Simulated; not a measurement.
# doublet GeH5: levels of theory compared

We compute a comparison of 5 runs (U-revPBE/STO-3G, UPBE/STO-3G, UPBE0/STO-3G, UMP2/STO-3G, UCCSDT(Q)/STO-3G) of doublet GeH5. 

The calculation is run with an electronic-structure code.

**1. The system as given**

The species is GeH5 (6 atoms), meant as a doublet with charge 0. As SMILES of the parent species, `[H][Ge-]([H])([H])([H])[H]`. The shape comes from GFN2-xTB, which is rough for such elements, and wasn't checked as a minimum. That shape belongs to the parent species and isn't relaxed for this state.

Bond lengths: Ge1–H2 1.762 Å, Ge1–H3 1.782 Å, Ge1–H4 1.515 Å, Ge1–H5 1.514 Å, Ge1–H6 1.514 Å. Angles: H2–Ge1–H3 179.8°, H2–Ge1–H4 90.4°, H2–Ge1–H5 90.0°, H2–Ge1–H6 90.3°, H3–Ge1–H4 89.6°, H3–Ge1–H5 89.8°, H3–Ge1–H6 89.8°, H4–Ge1–H5 120.0°, H4–Ge1–H6 120.0°, H5–Ge1–H6 120.0°.

**2. A single-point energy at U-revPBE/STO-3G (run 1)**

Input file job.yaml:

```yaml
crystal:
  periodic: [false, false, false]
  atoms:
    - {symbol: Ge, position_ang: [0.000170, -0.001050, 0.006590]}
    - {symbol: H, position_ang: [-0.023480, -0.005740, 1.768690]}
    - {symbol: H, position_ang: [0.022000, 0.009450, -1.774870]}
    - {symbol: H, position_ang: [1.514900, 0.010990, 0.015670]}
    - {symbol: H, position_ang: [-0.767040, 1.304120, 0.000050]}
    - {symbol: H, position_ang: [-0.746540, -1.317780, -0.016130]}
basis:
  gaussian: {orbitals: STO-3G}
magnetization: {spin_polarized: true, initial_magnetization: 1}
hamiltonian: {xc: {name: revPBE}}
accuracy: high
```

The run is started by

```bash
$ dft run job.yaml --threads 1 --pin off --max-ram 2610MiB --events-out events.jsonl --progress --plain --runs-dir runs
```

Log:

```text
Warning: RAYON_NUM_THREADS=1 ignored (pool sized by the plan → 1); use --threads N
Functional definition: revPBE
  name "revPBE"
  parameter kappa = 1.245
  parameter beta = 0.06672455060314922
  exchange = pbe_x(kappa = kappa, mu = beta*pi^2/3)
  correlation = pbe_c(beta = beta)
313 factors; integrals over basis functions are off by at most 1.4e-8 eV
mean field evaluation 1: about -55897.7950 eV, gradient 9.5e1 eV
mean field evaluation 2: about -55917.7696 eV, gradient 4.5e1 eV
mean field evaluation 4: about -55939.5585 eV, gradient 3.4e0 eV
mean field evaluation 8: about -55939.6124 eV, gradient 7.3e-2 eV
mean field evaluation 16: about -55939.6125 eV, gradient 9.2e-7 eV
mean field -55939.61248050 eV, -2055.7428414270 hartree, gradient 1.0e-8 eV, S^2 0.757801; 0 other end points of the search recorded, 0 dependent functions left out
reference -55939.61248274 eV, -2055.7428415096 hartree; 19, 18 occupied and 4, 5 virtual orbitals, 313 factors
Total energy: -55939.61248274 eV, -2055.7428415096 hartree
```

Wall time 1.6 s (1 thread of Arm Neoverse V2, shared host); peak memory 0.12 GiB.

**3. A single-point energy at UPBE/STO-3G (run 2)**

Input file molecule.yaml:

```yaml
crystal:
  periodic: [false, false, false]
  atoms:
    - {symbol: Ge, position_ang: [0.000170, -0.001050, 0.006590]}
    - {symbol: H, position_ang: [-0.023480, -0.005740, 1.768690]}
    - {symbol: H, position_ang: [0.022000, 0.009450, -1.774870]}
    - {symbol: H, position_ang: [1.514900, 0.010990, 0.015670]}
    - {symbol: H, position_ang: [-0.767040, 1.304120, 0.000050]}
    - {symbol: H, position_ang: [-0.746540, -1.317780, -0.016130]}
basis:
  gaussian:
    orbitals: STO-3G
accuracy: high
magnetization:
  spin_polarized: true
  initial_magnetization: 1
hamiltonian:
  xc: {name: PBE}
```

The run is started by

```bash
$ dft run molecule.yaml --threads 1 --pin off --max-ram 2610MiB --events-out events.jsonl --progress --plain --runs-dir runs
```

Log:

```text
Warning: RAYON_NUM_THREADS=1 ignored (pool sized by the plan → 1); use --threads N
Functional definition: PBE
  name "PBE"
  parameter kappa = 0.804
[... 3 set-up lines as earlier in the session ...]
313 factors; integrals over basis functions are off by at most 1.4e-8 eV
mean field evaluation 1: about -55892.0515 eV, gradient 9.5e1 eV
mean field evaluation 2: about -55912.0423 eV, gradient 4.5e1 eV
mean field evaluation 4: about -55933.7129 eV, gradient 3.3e0 eV
mean field evaluation 8: about -55933.7578 eV, gradient 7.6e-2 eV
mean field evaluation 16: about -55933.7579 eV, gradient 8.8e-7 eV
mean field -55933.75787187 eV, -2055.5276885283 hartree, gradient 1.5e-8 eV, S^2 0.757836; 0 other end points of the search recorded, 0 dependent functions left out
reference -55933.75787368 eV, -2055.5276885949 hartree; 19, 18 occupied and 4, 5 virtual orbitals, 313 factors
Total energy: -55933.75787368 eV, -2055.5276885949 hartree
```

Wall time 1.7 s (1 thread of Arm Neoverse V2, shared host); peak memory 0.12 GiB.

**4. A single-point energy at UPBE0/STO-3G (run 3)**

molecule.yaml: that of step 3 with these lines changed.

```diff
@@ -10,9 +10,5 @@
 basis:
-  gaussian:
-    orbitals: STO-3G
+  gaussian: {orbitals: STO-3G}
+magnetization: {spin_polarized: true, initial_magnetization: 1}
+hamiltonian: {xc: {name: PBE0}}
 accuracy: high
-magnetization:
-  spin_polarized: true
-  initial_magnetization: 1
-hamiltonian:
-  xc: {name: PBE}
```

The run is started by

```bash
$ dft run molecule.yaml --threads 1 --pin off --max-ram 2610MiB --events-out events.jsonl --progress --plain --runs-dir runs
```

Log:

```text
Warning: RAYON_NUM_THREADS=1 ignored (pool sized by the plan → 1); use --threads N
Functional definition: PBE0
  name "PBE0"
  parameter a = 0.25
[... 2 set-up lines as earlier in the session ...]
  exchange = (1 - a)*pbe_x(kappa = kappa, mu = beta*pi^2/3) + a*exact_x
[... 1 set-up line as earlier in the session ...]
313 factors; integrals over basis functions are off by at most 1.4e-8 eV
mean field evaluation 1: about -55927.9479 eV, gradient 3.7e1 eV
mean field evaluation 2: about -55932.3108 eV, gradient 2.6e1 eV
mean field evaluation 4: about -55938.0994 eV, gradient 1.2e0 eV
mean field evaluation 8: about -55938.0784 eV, gradient 2.6e-2 eV
mean field evaluation 16: about -55938.0784 eV, gradient 5.5e-7 eV
mean field -55938.07843292 eV, -2055.6864662184 hartree, gradient 1.3e-8 eV, S^2 0.769292; 0 other end points of the search recorded, 0 dependent functions left out
reference -55938.07843428 eV, -2055.6864662686 hartree; 19, 18 occupied and 4, 5 virtual orbitals, 313 factors
Total energy: -55938.07843428 eV, -2055.6864662686 hartree
```

Wall time 1.7 s (1 thread of Arm Neoverse V2, shared host); peak memory 0.12 GiB.

Run 4 isn't shown in full; the table further down has it.

**5. A single-point energy at UCCSDT(Q)/STO-3G (run 5)**

Input file run.yaml:

```yaml
crystal:
  periodic: [false, false, false]
  atoms:
    - {symbol: Ge, position_ang: [0.000170, -0.001050, 0.006590]}
    - {symbol: H, position_ang: [-0.023480, -0.005740, 1.768690]}
    - {symbol: H, position_ang: [0.022000, 0.009450, -1.774870]}
    - {symbol: H, position_ang: [1.514900, 0.010990, 0.015670]}
    - {symbol: H, position_ang: [-0.767040, 1.304120, 0.000050]}
    - {symbol: H, position_ang: [-0.746540, -1.317780, -0.016130]}
basis:
  gaussian: {orbitals: STO-3G}
magnetization: {spin_polarized: true, initial_magnetization: 1}
correlation: {method: ccsdt_q, frozen_orbitals: {Ge: 9, H: 0}}
accuracy: high
scf: {omitted_lower_state_checks: [cluster_reference, increment]}
```

The run is started by

```bash
$ dft run run.yaml --threads 1 --pin off --max-ram 2610MiB --events-out events.jsonl --progress --plain --runs-dir runs
```

Log, cut to the lines that bear on the results:

```text
Warning: RAYON_NUM_THREADS=1 ignored (pool sized by the plan → 1); use --threads N
Functional definition: HF
  name "HF"
[...]
313 factors; integrals over basis functions are off by at most 1.4e-8 eV
[...]
mean field -55905.36811478 eV, -2054.4843841988 hartree, gradient 1.5e-8 eV, S^2 0.851975; 0 other end points of the search recorded, 0 dependent functions left out
9 core orbitals not correlated: weight in the atoms' cores, before any rotation towards them, 1.000 or more for the frozen orbitals, at most 0.000 for the correlated occupied ones
reference -55905.36811478 eV, -2054.4843841988 hartree; 10, 9 occupied and 4, 5 virtual orbitals, 313 factors
second order -1.29260732 eV of doubles, -0.00000000 eV of singles
cycle   1  -1.76080181 eV  change   -4.7e-1 eV  update   7.1e-2
[...]
cycle  26  -2.23197024 eV  change  -4.0e-10 eV  update   1.0e-9
perturbative correction -0.00039353 eV, -0.0000144619 hartree
Total energy: -55907.60047855 eV, -2054.5664220540 hartree
Checks for a lower state left out: cluster_reference, increment
```

It took 1.4 s on 1 thread of Arm Neoverse V2, shared host; peak memory 0.12 GiB.

**6. All runs side by side**

```csv
run,level,frozen core orbitals,energy (Eh),⟨S²⟩,wall time
1,U-revPBE/STO-3G,–,-2055.742842,0.758,1.6 s
2,UPBE/STO-3G,–,-2055.527689,0.758,1.7 s
3,UPBE0/STO-3G,–,-2055.686466,0.769,1.7 s
4,UMP2/STO-3G,9,-2054.531887,0.852,0.14 s
5,UCCSDT(Q)/STO-3G,9,-2054.566422,0.852,1.4 s
```

**7. Outcome**

```
                                          quantity           value
                               run 5: total energy  -2054.56642 Eh
run 5: correlation energy (9 core orbitals frozen)       -82.0 mEh
          run 5: ⟨S²⟩ of the reference determinant           0.852
                              run 5: T1 diagnostic           0.014
```

What this shows: Totals of different functionals can't be ranked against each other. In runs 1, 2, 3, 4, 5 the basis is minimal, so the values are rough. Spin contamination of the reference: run 4 ⟨S²⟩ = 0.85, run 5 ⟨S²⟩ = 0.85. All runs together took 6.5 s, the longest 1.7 s.
